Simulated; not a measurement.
A first try at the interaction energy of a dimer with the counterpoise correction of F2H2Si, SMILES F[SiH2]F, using the DFT code, driven from Python.

The cells in order, each with its output:

```python
import dft as az
```

```python
config = {
    "basis": "def2-SVP",
    "xc": "hf",
}
```

```python
FIRST = [
    ("F", (-1.0598, 0.5322, 1.016)),
    ("Si", (-0.0244, 0.0052, -0.0274)),
    ("F", (1.2134, -0.5306, 0.7796)),
    ("H", (-0.5417, -1.0961, -0.81)),
    ("H", (0.4123, 1.0892, -0.958)),
]
SECOND = [
    ("F", (-0.5459, -1.8657, 2.172)),
    ("Si", (-1.5151, -1.2418, 3.2254)),
    ("F", (-1.7399, -2.3227, 4.3441)),
    ("H", (-0.957, -0.0685, 3.8617)),
    ("H", (-2.8258, -0.8739, 2.6102)),
]
```

```python
def energy(atoms, ghosts=()):
    molecule = az.Crystal.molecule()
    for symbol, xyz in atoms:
        molecule = molecule.atom(symbol, xyz)
    calc = (
        molecule
        .basis(gaussian=config["basis"])
        .functional(config["xc"])
    )
    deck = calc.input()
    if ghosts:
        deck = deck.set(az.key.basis.gaussian.ghost_atoms, [{"symbol": s, "position_ang": list(xyz)} for s, xyz in ghosts])
    return az.Session.from_dict(deck).plan().execute().report["free_energy_ev"]

both = energy(FIRST + SECOND)
alone = energy(FIRST) + energy(SECOND)
ghosted = energy(FIRST, SECOND) + energy(SECOND, FIRST)
print(f"dimer {both:.6f} eV")
print(f"interaction, uncorrected   {(both - alone):8.3f} eV")
print(f"interaction, counterpoise  {(both - ghosted):8.3f} eV")
print(f"basis-set superposition    {(alone - ghosted):8.3f} eV")
```

    Traceback (most recent call last):
      File "<cell 4>", line 15, in <module>
        both = energy(FIRST + SECOND)
      File "<cell 4>", line 7, in energy
        .basis(gaussian=config["basis"])
         ^^^^^
    AttributeError: 'Crystal' object has no attribute 'basis'

Why does it end like this?

The fault: settings are called on the crystal, without .calculation(). The change:

```diff
--- before
+++ after
@@
     calc = (
-        molecule
+        molecule.calculation()
         .basis(gaussian=config["basis"])
```

Run as a notebook:

(earlier cells as before)

```python
def energy(atoms, ghosts=()):
    molecule = az.Crystal.molecule()
    for symbol, xyz in atoms:
        molecule = molecule.atom(symbol, xyz)
    calc = (
        molecule.calculation()
        .basis(gaussian=config["basis"])
        .functional(config["xc"])
    )
    deck = calc.input()
    if ghosts:
        deck = deck.set(az.key.basis.gaussian.ghost_atoms, [{"symbol": s, "position_ang": list(xyz)} for s, xyz in ghosts])
    return az.Session.from_dict(deck).plan().execute().report["free_energy_ev"]

both = energy(FIRST + SECOND)
alone = energy(FIRST) + energy(SECOND)
ghosted = energy(FIRST, SECOND) + energy(SECOND, FIRST)
print(f"dimer {both:.6f} eV")
print(f"interaction, uncorrected   {(both - alone):8.3f} eV")
print(f"interaction, counterpoise  {(both - ghosted):8.3f} eV")
print(f"basis-set superposition    {(alone - ghosted):8.3f} eV")
```

    dimer -26603.801412 eV
    interaction, uncorrected     -0.039 eV
    interaction, counterpoise     0.073 eV
    basis-set superposition       0.112 eV

Total energies depend on the basis set; only differences at equal settings carry meaning. The dimer is a generated trial pose of unrelaxed monomers, not a minimum, so the figure is no binding energy, and the basis set is small. Hartree-Fock leaves correlation out, so bond, atomisation and ionisation energies come out well too low. This level lacks the dispersion part of the attraction (electrostatics and induction are there), which can decide the sign where the interaction is weak. Finished in 3.7 s on 1 thread of Arm Neoverse V1, on a shared host, peak memory 0.27 GiB.
